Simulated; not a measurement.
# CoSi2: from a guess to a relaxed structure, part 2 of 3

The task: take a trial cell of CoSi2 to zero force and stress.

DFT PBE, scalar-relativistic, plane waves, PAW.

### Step 4. Final relaxation

The end of the coarse run is made exact in the group found at a tolerance of 0.06 Å and reduced to its primitive cell.

The input, input.yaml:

```yaml
crystal:
  lattice:
    - [4.005287584, 0.0, 0.0]
    - [-2.002643792, 3.4686807972, 0.0]
    - [0.0, 0.0, 9.2428616606]
  atoms:
    - { symbol: Co, position: [0.3333333333, 0.6666666667, 0.0], spin: 1.45 }
    - { symbol: Co, position: [0.6666666667, 0.3333333333, 0.0], spin: 1.45 }
    - { symbol: Si, position: [0.0, 0.0, 0.747565065] }
    - { symbol: Si, position: [0.0, 0.0, 0.252434935] }
    - { symbol: Si, position: [0.0, 0.0, 0.5] }
    - { symbol: Si, position: [0.0, 0.0, 0.0] }
basis:
  ecutwfc: 420
kpoints:
  mp_grid: { grid: [12, 12, 4] }
hamiltonian:
  xc: pbe
scf:
  occupations: { method: gaussian, width: 0.1 }
output:
  forces: true
  stress: true
  eigenvalues: true
  populations: true
  write_density: true
  write_potential: true
  elf: true
  volumetric_format: npy
magnetization:
  spin_polarized: true
relax:
  adjacent_minimum: "off"
  f_tol: 0.01
  max_steps: 80
  cell: { stress_tol: 0.05 }
```

On the command line:

```console
> dft run input.yaml --threads 1 --pin off --max-ram 2560MiB --backend cpu --events-out ev --progress --plain --runs-dir out
```

Log:

```text
Warning: RAYON_NUM_THREADS=1 ignored (pool sized by the plan → 1); use --threads N
Engine: dft, x86_64-unknown-linux-gnu
Pseudopotentials: kind: paw
Pseudopotential: Co, paw, valence charge 17, recommended cutoff 420 eV (normal), Co.paw
Pseudopotential: Si, paw, valence charge 4, recommended cutoff 420 eV (normal), Si.paw
Functional definition: PBE
  parameter kappa = 0.804
  parameter beta = 0.06672455060314922
  exchange = pbe_x(kappa = kappa, mu = beta*pi^2/3)
  correlation = pbe_c(beta = beta)
Crystal: 6 atoms, lattice volume = 128.412 Å³
Basis set: ecut = 420 eV, 2551 PW (Γ), exchange–correlation on 54×54×128 points (8 copies of the dense FFT grid, shifted against one another)
Bands: 33, of which v1, the nominal top of the filled ones, is band 25 counted from 1 (24 counted from 0)
Symmetry: 24 space group operations
Space group: P6/mmm (ITA 191), of the structure as read, at distance tolerance 5.0e-5 Å
Magnetic group: BNS 191.233 (UNI 1463), of the structure as read, at distance tolerance 5.0e-5 Å
k-points: 57 of 576
Non-local potential: Co, projectors of the file, l = 0: 3, l = 1: 2, l = 2: 3, l = 3: 1
Non-local potential: Si, projectors of the file, l = 0: 2, l = 1: 2, l = 2: 2
PAW form: soft (Blöchl's): semilocal exchange-correlation on the pseudo side does not see the compensation charge
PAW one-centre angular grid: Co, 590 points (default); XC on 64 Gauss nodes
PAW one-centre angular grid: Si, 110 points (default); XC on 64 Gauss nodes
Initial density: superposition of atomic densities (chi_scale 0.1, normalization cell)
Starting moments: Σ|m| = 2.9 μB on 2 of 6 sites
Initial wavefunctions: pseudopotential atomic-orbital guess
Functional: x = pbe(κ = 0.804, μ = 0.2195149727645171), c = pbe(β = 0.06672455060314922)
SCF iter   1: F=—  HF=-12787.034989 eV  |F-HF|=—  |Δ(HF+E_count)|=         —  Δρ=2.72e-2 (↑2.72e-2 ↓2.22e-2)  dr2=1.24e1  dr2_m=2.19e-1  M=2.958 μB ∫|m|=3.151 μB  β_m=0.30  ethr=3.10e-3  ⟨swp⟩=6.4  Hψ=17409  notcnv=0
Mixer restart at iter 1: flushing history
preconditioner: auto → Kerker (q_TF=auto, 2.331 Å⁻¹)  [metal: Δε(μ)=0.002 eV  Ē_g=5.679 eV  σ=0.100 eV  W_gap=0.01  n_scr=36 (ndim 8)  ℏωp=19.1 eV  f_vac=0.000  D(μ)=6.00/eV (n_scr^D=50)]
spin=Collinear: Kerker preconditioning applied to the charge; magnetization (m = ρ↑ − ρ↓) channel mixes plain (no charge-response kernel on spin).
SCF iter   2: F=—  HF=-12788.253207 eV  |F-HF|=—  |Δ(HF+E_count)|=    1.22e0  Δρ=2.10e-2 (↑2.10e-2 ↓1.69e-2)  dr2=9.82e0  dr2_m=7.56e-2  M=2.899 μB ∫|m|=3.096 μB  β_m=0.56  ethr=3.10e-3  ⟨swp⟩=2.1  Hψ=5320  notcnv=0  defer=177
SCF iter   3: F=—  HF=-12789.226076 eV  |F-HF|=—  |Δ(HF+E_count)|=   9.73e-1  Δρ=2.32e-2 (↑2.32e-2 ↓1.63e-2)  dr2=9.78e-1  dr2_m=1.85e-2  M=2.613 μB ∫|m|=2.960 μB  β_m=0.56  ethr=3.10e-3  ⟨swp⟩=4.4  Hψ=8539  notcnv=0  defer=190
SCF iter   4: F=—  HF=-12789.385161 eV  |F-HF|=—  |Δ(HF+E_count)|=   1.59e-1  Δρ=1.02e-2 (↑5.36e-3 ↓1.02e-2)  dr2=7.02e-1  dr2_m=8.53e-3  M=2.577 μB ∫|m|=2.915 μB  β_m=0.50  ethr=1.96e-3  ⟨swp⟩=2.6  Hψ=7683  notcnv=0  defer=213
SCF iter   5: F=—  HF=-12789.282752 eV  |F-HF|=—  |Δ(HF+E_count)|=   1.02e-1  Δρ=6.32e-3 (↑4.15e-3 ↓6.32e-3)  dr2=1.03e-1  dr2_m=2.22e-3  M=2.642 μB ∫|m|=2.995 μB  β_m=0.75  ethr=1.40e-3  ⟨swp⟩=2.1  Hψ=5417  notcnv=0  defer=214
SCF iter   6: F=—  HF=-12789.333050 eV  |F-HF|=—  |Δ(HF+E_count)|=         —  Δρ=6.55e-3 (↑1.92e-3 ↓6.55e-3)  dr2=7.48e-2  dr2_m=7.65e-3  M=2.731 μB ∫|m|=3.100 μB  β_m=0.75  ethr=2.05e-4  ⟨swp⟩=1.9  Hψ=4665  notcnv=0  defer=214
SCF iter   7: F=—  HF=-12789.344653 eV  |F-HF|=—  |Δ(HF+E_count)|=   1.16e-2  Δρ=4.29e-3 (↑1.65e-3 ↓4.29e-3)  dr2=4.30e-2  dr2_m=2.48e-3  M=2.746 μB ∫|m|=3.127 μB  β_m=0.87  ethr=1.50e-4  ⟨swp⟩=1.0  Hψ=3762  notcnv=0  defer=213
SCF iter   8: F=—  HF=-12789.348066 eV  |F-HF|=—  |Δ(HF+E_count)|=   3.41e-3  Δρ=8.36e-4 (↑4.59e-4 ↓8.36e-4)  dr2=1.52e-3  dr2_m=4.34e-4  M=2.730 μB ∫|m|=3.125 μB  β_m=0.94  ethr=8.60e-5  ⟨swp⟩=2.1  Hψ=5427  notcnv=0  defer=207
SCF iter   9: F=—  HF=-12789.348217 eV  |F-HF|=—  |Δ(HF+E_count)|=   1.51e-4  Δρ=7.03e-4 (↑5.45e-4 ↓7.03e-4)  dr2=2.69e-3  dr2_m=1.21e-5  M=2.728 μB ∫|m|=3.121 μB  β_m=0.94  ethr=3.03e-6  ⟨swp⟩=2.3  Hψ=6479  notcnv=0  defer=207
SCF iter  10: F=—  HF=-12789.348189 eV  |F-HF|=—  |Δ(HF+E_count)|=   2.84e-5  Δρ=2.83e-4 (↑2.83e-4 ↓2.59e-4)  dr2=4.57e-4  dr2_m=6.16e-7  M=2.731 μB ∫|m|=3.126 μB  β_m=0.96  ethr=3.03e-6  ⟨swp⟩=1.1  Hψ=3769  notcnv=0  defer=207
SCF iter  11: F=—  HF=-12789.348167 eV  |F-HF|=—  |Δ(HF+E_count)|=   2.14e-5  Δρ=7.74e-5 (↑7.74e-5 ↓5.10e-5)  dr2=2.81e-5  dr2_m=3.10e-7  M=2.733 μB ∫|m|=3.130 μB  β_m=0.98  ethr=9.15e-7  ⟨swp⟩=1.1  Hψ=3791  notcnv=0  defer=207
SCF iter  12: F=—  HF=-12789.348180 eV  |F-HF|=—  |Δ(HF+E_count)|=   1.27e-5  Δρ=1.83e-5 (↑9.90e-6 ↓1.83e-5)  dr2=1.03e-6  dr2_m=3.02e-8  M=2.734 μB ∫|m|=3.131 μB  β_m=0.99  ethr=5.62e-8  ⟨swp⟩=1.5  Hψ=4135  notcnv=0  defer=207
SCF iter  13: F=—  HF=-12789.348180 eV  |F-HF|=—  |Δ(HF+E_count)|=   1.18e-7  Δρ=7.88e-6 (↑6.11e-6 ↓7.88e-6)  dr2=2.36e-7  dr2_m=1.39e-9  M=2.734 μB ∫|m|=3.131 μB  β_m=0.93  ethr=2.06e-9  ⟨swp⟩=2.0  Hψ=5320  notcnv=0  defer=207
SCF iter  14: F=—  HF=-12789.348180 eV  |F-HF|=—  |Δ(HF+E_count)|=   1.76e-9  Δρ=2.97e-6 (↑1.79e-6 ↓2.97e-6)  dr2=3.11e-8  dr2_m=5.15e-10  M=2.734 μB ∫|m|=3.131 μB  β_m=0.97  ethr=4.71e-10  ⟨swp⟩=2.1  Hψ=4765  notcnv=0  defer=207
SCF iter  15: F=-12789.348180 eV  HF=-12789.348180 eV  |F-HF|=1.14e-8  |Δ(HF+E_count)|=  2.51e-10  Δρ=1.97e-6 (↑4.19e-7 ↓1.97e-6)  dr2=1.25e-8  dr2_m=7.66e-10  M=2.734 μB ∫|m|=3.131 μB  ethr=6.21e-11  ⟨swp⟩=12.5  Hψ=24864  notcnv=0
SCF 1 converged in 15 iterations: F = -12789.348180 eV  dr2 = 1.25e-8
relax step   1: F+E_penalty+E_count = -12789.34818023 eV  Δ(F+E_penalty+E_count) = +0.000e0 eV  max|allowed force component| = 8.105e-2 eV/Å  Δτ_max = 0.0000 Å  P = +1.334 GPa  Ω = 128.412 Å³  (15 SCF iters, dr2 threshold 1.00e-7 eV, accepted)
[... 18 lines left out ...]
relax step   2: F+E_penalty+E_count = -12789.36791547 eV  Δ(F+E_penalty+E_count) = -1.974e-2 eV  max|allowed force component| = 8.619e-2 eV/Å  Δτ_max = 0.0018 Å  P = +0.522 GPa  Ω = 129.763 Å³  energy of the carried Pulay correction = -3.469e-4 eV  (9 SCF iters, dr2 threshold 6.00e-7 eV, accepted)
[... 16 lines left out ...]
relax step   3: F+E_penalty+E_count = -12789.37604133 eV  Δ(F+E_penalty+E_count) = -8.126e-3 eV  max|allowed force component| = 3.107e-2 eV/Å  Δτ_max = 0.0094 Å  P = -0.113 GPa  Ω = 130.895 Å³  energy of the carried Pulay correction = -6.345e-4 eV  (9 SCF iters, dr2 threshold 6.00e-7 eV, accepted)
[... 13 lines left out ...]
relax step   4: F+E_penalty+E_count = -12789.37647683 eV  Δ(F+E_penalty+E_count) = -4.355e-4 eV  max|allowed force component| = 9.162e-3 eV/Å  Δτ_max = 0.0035 Å  P = -0.105 GPa  Ω = 130.877 Å³  energy of the carried Pulay correction = -6.300e-4 eV  (8 SCF iters, dr2 threshold 1.46e-7 eV, accepted)
[... 14 lines left out ...]
relax step   5: F+E_penalty+E_count = -12789.37664466 eV  Δ(F+E_penalty+E_count) = -1.678e-4 eV  max|allowed force component| = 3.954e-3 eV/Å  Δτ_max = 0.0011 Å  P = +0.011 GPa  Ω = 130.657 Å³  energy of the carried Pulay correction = -5.741e-4 eV  (9 SCF iters, dr2 threshold 5.47e-8 eV, accepted)
[... 23 lines left out ...]
relax step   6: F+E_penalty+E_count = -12789.37738050 eV  Δ(F+E_penalty+E_count) = -7.358e-4 eV  max|allowed force component| = 3.938e-3 eV/Å  Δτ_max = 0.0000 Å  P = +0.021 GPa  Ω = 130.657 Å³  stress off target by 2.26e-2 GPa  SCF on the basis re-selected at this cell (its energy is not comparable with the rows above)  (17 SCF iters)
basis re-selected at this cell: Δ(F+E_penalty+E_count) = -7.358e-4 eV, ΔP = +0.011 GPa vs the last step (what re-selecting the basis moved, of the pressure what is left beyond the Pulay correction that the steps carried, after the strain that the cell walked since its last selection, with what the two solves' SCF thresholds leave and, on support functions, any second-order correction that the steps lacked; it is no measure of the basis error at this ecutwfc). This SCF's stress stands 2.26e-2 GPa from its target on what of the cell is left free (relax.cell.stress_tol is 5.00e-2 GPa) and its largest allowed force component is 3.94e-3 eV/Å (relax.f_tol is 1.00e-2 eV/Å): within both
SCF converged after 17 iterations
Magnetization: 2.6657 μB (26.3328 up, 23.6672 down)
Absolute magnetization: 3.0970 μB (∫|ρ↑−ρ↓|, with the PAW one-centre terms)
Spin contamination: 0.1827 ħ² per cell (⟨S²⟩ above its minimum at these occupations)
Per-site moments (μB) at R_I (Å): [(1.3926143704337184, 0.9525048438509489), (1.3926143704337186, 0.9525048438509489), (0.00076694225417259, 0.9698204932327625), (0.0007669422541725748, 0.9698204932327628), (-0.018491211039371708, 0.9698204932327625), (-0.02866777789798472, 0.9525048438509489)]
Free energy (F): -12789.377381 eV
Harris-Foulkes:  -12789.377381 eV  (|F-HF|=9.09e-12)
Internal energy: -12789.348512 eV  (E = F + TS)
E sigma→0 (E₀):  -12789.362946 eV
Entropy (-TS):   -0.028868 eV (-4.811 meV/atom)
Fermi energy:    6.068042 eV
--- Per-component energies (eV) ---
  E_band       = -896.199395
  E_kinetic    = 1060.631416
  E_local      = -15334.968865  (includes V_loc(G=0)·N_el)
  E_nonlocal   = 1021.032649
  E_hartree    = 6971.106629
  E_xc         = -532.903420
  E_vxc        = -589.055913  (∫ρ·V_xc dr)
  E_paw        = -5085.166577  (= ΣΔE_a)
  E_vpaw       = -996.051638  (= ΣTr[D̂ρ^β])
  E_aug_tail   = 0.000173  (compensation charges beyond the density's cutoff)
  E_ewald      = -889.080517
  E_smearing   = -0.028868  (= −TS)
  E_closure    = -0.000000  (closes the sum)
  Σ components = -12789.377381   (vs F -12789.377381, Δ=0.00e0)
--- Forces (eV/Å), atoms counted from 1 ---
  atom   1  Co     0.00000000     0.00000000    -0.00000000
  atom   2  Co    -0.00000000    -0.00000000     0.00000000
  atom   3  Si     0.00000000     0.00000000     0.00393844
  atom   4  Si     0.00000000    -0.00000000    -0.00393844
  atom   5  Si    -0.00000000     0.00000000     0.00000000
  atom   6  Si     0.00000000     0.00000000     0.00000000
  max |Σ_I F_I| component: 2.89e-19 eV/Å
--- Stress (GPa, compression-positive) ---
        0.020603       0.000000       0.000000
        0.000000       0.020603       0.000000
        0.000000       0.000000       0.022635
  P = ⅓ Tr σ = 0.0213 GPa (0.213 kbar)
--- Band table (eV; the first three rows and the last of 114) ---
  k-point 0 ↑: bands = ["-89.7349", "-89.6635", "-53.2081", "-53.2081", "-52.9655", "-52.9655", "-52.8453", "-52.7891", "-5.1583", "-2.9702", "-2.5723", "1.3771", "1.4816", "1.4816", "1.6351", "3.2766", "3.2766", "3.3769", "3.3769", "4.3029", "4.3029", "4.5474", "4.9590", "6.9252", "6.9252", "7.8423", "7.9769", "7.9769", "8.9769", "9.1020", "9.1020", "9.6496", "10.1897"]
[... 3 lines left out ...]
--- Relaxed structure (5 steps of the walk, 5 accepted, 1 SCFs on fresh bases) ---
  F+E_penalty+E_count = -12789.37738050 eV   max|allowed force component| = 3.938e-3 eV/Å   (the final SCF, on the basis selected at the relaxed cell)
  cell:  # Å, volume = 130.6568 Å³
    - [3.99948311274013, -1.6309278510070695e-33, -1.0511839664694003e-34]
    - [-1.999741556370065, 3.4636539776398148, -4.82617443157129e-34]
    - [-2.4257803661187537e-34, -1.426064821294055e-33, 9.431778224418828]
  atoms:
    - { symbol: Co, position: [0.33333333333333326, 0.6666666666666666, 3.519047062363336e-20] }
    - { symbol: Co, position: [0.6666666666666667, 0.33333333333333326, 3.519047062363336e-20] }
    - { symbol: Si, position: [-3.462871863860334e-35, -2.718333732812333e-35, 0.7492721868191983] }
    - { symbol: Si, position: [-4.7413630828498627e-35, -8.675533189826571e-36, 0.25072781318080173] }
    - { symbol: Si, position: [1.4944904914091258e-35, 3.990745267320239e-35, 0.5] }
    - { symbol: Si, position: [2.097476244867496e-35, -1.2145746465757246e-35, 3.519047062363336e-20] }
--- Löwdin populations: 6 sites ---
  site symbol       q [e]    m [muB]
     0     Co     16.5155     1.4073
     1     Co     16.5155     1.4073
     2     Si      4.0002     0.0040
     3     Si      4.0002     0.0040
     4     Si      3.9981    -0.0585
     5     Si      4.4430    -0.0287
  spilling = 0.010551 (of n_electrons = 50.000000)
```

Wall time 92 s (1 thread of AMD EPYC 9R45 (Zen 5), shared host); peak memory 0.69 GiB.

Step by step:

```csv
step,E - E(step 1) (eV/cell),largest force component (eV/Å),pressure (GPa),volume (Å³)
1,0.0000,0.0810,1.33,128.41
2,-0.0197,0.0862,0.52,129.76
3,-0.0279,0.0311,-0.11,130.89
4,-0.0283,0.0092,-0.10,130.88
5,-0.0285,0.0040,0.01,130.66
6,-0.0292,0.0039,0.02,130.66
```

Step 1 is the start. Step 6 repeats the geometry before it on a plane-wave basis chosen anew for that cell, so its energy need not be comparable with the rows above.

|  | before | after | change |
| --- | --- | --- | --- |
| a (Å) | 4.005 | 3.999 | -0.1 % |
| b (Å) | 4.005 | 3.999 | -0.1 % |
| c (Å) | 9.243 | 9.432 | +2.0 % |
| volume (Å³/atom) | 21.40 | 21.78 | +1.7 % |
| shortest distance (Å) | 2.288 | 2.309 | +0.9 % |
| space group (0.01 Å) | P6/mmm | P6/mmm | same |

The run keeps the 24 symmetry operations of the start, so it could not have lowered the symmetry.

Site by site:

```tsv
atom	moment in the atom's sphere (μB)	Löwdin electrons
Co1	1.39	16.52
Co2	1.39	16.52
Si3	0.00	4.00
Si4	0.00	4.00
Si5	-0.02	4.00
Si6	-0.03	4.44
```

The Löwdin counts miss 0.53 of the 50 electrons, which the atomic orbitals do not span, so they are no charges.

Density in a lattice plane of the grid's cell (edges 4.00 and 4.00 Å, at 0.000 of the third edge), which holds Co and Si.

Values in e/Å³, 12 rows by 12 columns:
```
 0.18  0.37  0.49  0.46  0.59  0.85  0.83  0.55  0.46  0.50  0.38  0.19
 0.43  0.49  0.51  0.90  3.04  4.70  2.46  0.83  0.49  0.50  0.44  0.38
 0.47  0.46  0.90  4.33 19.85 19.92  4.31  0.90  0.46  0.47  0.50  0.50
 0.44  0.59  3.04 19.85 48.23 21.02  2.45  0.60  0.43  0.46  0.49  0.46
 0.43  0.85  4.70 19.92 21.02  5.44  0.82  0.47  0.60  0.90  0.83  0.55
 0.48  0.83  2.46  4.31  2.45  0.82  0.48  0.82  2.45  4.31  2.46  0.83
 0.43  0.55  0.83  0.90  0.60  0.47  0.82  5.44 21.02 19.92  4.70  0.85
 0.44  0.46  0.49  0.46  0.43  0.60  2.45 21.02 48.23 19.85  3.04  0.59
 0.47  0.50  0.50  0.47  0.46  0.90  4.31 19.92 19.85  4.33  0.90  0.46
 0.43  0.38  0.44  0.50  0.49  0.83  2.46  4.70  3.04  0.90  0.51  0.49
 0.18  0.19  0.38  0.50  0.46  0.55  0.83  0.85  0.59  0.46  0.49  0.37
 0.05  0.18  0.43  0.47  0.44  0.43  0.48  0.43  0.44  0.47  0.43  0.18
```
Columns run along the first of these edges and rows up along the second, over one cell in 12 and 12 even steps from the bottom left corner. Atoms in the plane (fractional): Co at (0.33, 0.67), Co at (0.67, 0.33), Si at (0.00, 1.00).

ELF in the same plane.

Ten even steps from ' ' (0.19) to '@' (0.98):
```
..  ..==****++--..          ..::--++**++--......
  ::==++**==::                ..--++**++--..    
--++**++==..      ........    ..--++**++==--::::
****++--..    ::==++++==::    ..--++****++++++++
**++--..    --**%%@@%%**--    ..--++************
++--..    --##@@@@@@%%**::    ..--++++++++++++++
--..    ::++@@@@@@@@##==      ::--::::::::::::--
..    ..--**@@@@@@##==..    ....              ..
..    ..--++####++--..                          
        ..::--::..              ..::--::..      
..                          ..--++####++--..    
....              ....    ..==##@@@@@@**--..    
----::::::::::::--::      ==##@@@@@@@@++::    ..
++++++++++++++++--..    ::**%%@@@@@@##--    ..--
**************++--..    --**%%@@%%**--    ..--++
**++++++++****++--..    ::==++++==::    ..--++**
--::::--==++**++--..    ........      ..==++**++
      ..--++**++--..                ::==**++==::
........--++**++--::..          ..--++****==..  
==::..::==****++--::....  ....::--++****==::..::
```
Columns run along the first of these edges and rows up along the second, over one cell in 24 and 20 even steps from the bottom left corner. Atoms in the plane (fractional): Co at (0.33, 0.67), Co at (0.67, 0.33), Si at (0.00, 1.00).

Both are smooth fields of the valence electrons: close to the nuclei they are not physical.

Spin density (up less down) in a lattice plane of the grid's cell (edges 4.00 and 4.00 Å, at 0.000 of the third edge), which holds Co and Si.

Values in e/Å³, 12 rows by 12 columns:
```
 0.00 -0.01 -0.01  0.00  0.01  0.02  0.02  0.01  0.00 -0.01 -0.01  0.00
-0.01 -0.01  0.01  0.06  0.20  0.32  0.16  0.05  0.01 -0.01 -0.01 -0.01
-0.01  0.00  0.06  0.30  1.76  1.77  0.30  0.06  0.00 -0.01 -0.01 -0.01
-0.01  0.01  0.20  1.76  5.04  1.92  0.16  0.01 -0.01  0.00  0.01  0.00
-0.02  0.02  0.32  1.77  1.92  0.38  0.02 -0.01  0.01  0.06  0.05  0.01
-0.02  0.02  0.16  0.30  0.16  0.02 -0.02  0.02  0.16  0.30  0.16  0.02
-0.02  0.01  0.05  0.06  0.01 -0.01  0.02  0.38  1.92  1.77  0.32  0.02
-0.01  0.00  0.01  0.00 -0.01  0.01  0.16  1.92  5.04  1.76  0.20  0.01
-0.01 -0.01 -0.01 -0.01  0.00  0.06  0.30  1.77  1.76  0.30  0.06  0.00
-0.01 -0.01 -0.01 -0.01  0.01  0.05  0.16  0.32  0.20  0.06  0.01 -0.01
 0.00  0.00 -0.01 -0.01  0.00  0.01  0.02  0.02  0.01  0.00 -0.01 -0.01
 0.00  0.00 -0.01 -0.01 -0.01 -0.02 -0.02 -0.02 -0.01 -0.01 -0.01  0.00
```
Columns run along the first of these edges and rows up along the second, over one cell in 12 and 12 even steps from the bottom left corner. Atoms in the plane (fractional): Co at (0.33, 0.67), Co at (0.67, 0.33), Si at (0.00, 1.00).

Outside the cores ELF peaks at 0.87 on the Si–Si line, 1.0 Å from Si; 0.81 in the shell around Si, 1.0 Å from Si; 0.72 on the Si–Co line, 0.9 Å from Si.

[end of part 2 of 3]
